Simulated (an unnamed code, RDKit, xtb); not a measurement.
**Isomers of C5H10N2, a sample narrowed down**

Which of a sample of isomers of C5H10N2 is the most stable in the gas at 298.15 K, and what are its properties? The sample is small against all isomers, and the most stable one of this formula need not be in it.

Plan: many cheap relaxations first (GFN2-xTB), then density-functional screening, relaxation at B3LYP-D3(BJ)/def2-SVP, vibrations (at GFN2-xTB) and a final energy. The numbers are computed, not measured.

### 1 Candidates

Isomers were taken from a list of plausible structures; this is a sample, not all of them. That gives 14 candidates.

```tsv
label	SMILES	spin
c038	N=CC/C=C\CN	singlet
c151	C[C@]1(C=N)CCN1	singlet
c375	CC/N=C(\C)C=N	singlet
c385	N#CCCCCN	singlet
c445	C=N[C@@H]1C[C@@H]1NC	singlet
c489	CC(C)/N=C/C=N	singlet
c508	C=N[C@@H]1C[C@H]1NC	singlet
c510	C=N/N=C(\C)CC	singlet
c530	CC1=NN(C)CC1	singlet
c567	C=CN1CCCN1	singlet
c659	NCC1=CCNC1	singlet
c713	CN[C@@H]1C=NCC1	singlet
c764	C=CC/N=C/CN	singlet
c843	CC(C)/N=C\C=N	singlet
```

Candidates are built by distance geometry, with a force field where one applies, in up to four conformers (letters a to d).

Q: Predict the outcome of this search (final energies at CCSD(T)/def2-SVP + MP2/def2-TZVPP - MP2/def2-SVP).

| quantity | value |
| --- | --- |
| lowest structure found | N#CCCCCN, singlet |
| next finalist | CC/N=C(\C)C=N, singlet, 11.6 kcal/mol higher in G |
| share at equilibrium, among the finalists | 100.0 % |

`N#CCCCCN` comes out lowest. The margin of 11.6 kcal/mol over the next finalist is beyond the usual error of the last level; it says nothing of structures that weren't ranked. r2SCAN-D4/def2-SVP, B3LYP-D3(BJ)/def2-SVP, HF/def2-SVP and MP2/def2-SVP already put its bonding pattern lowest among the structures in one piece; GFN2-xTB and HF/STO-3G favour the singlet CC1=NN(C)CC1 (c530a, not a finalist). 15 minima inside the window were never screened. Lowest found is not proven lowest: the search is finite, and each finalist counts with one conformer. Only 14 drawn patterns were tried, so whole families of isomers are missing, and the result ranks this sample alone. The lowest isomer need not be the one that is made and kept in a bottle, which depends on barriers.
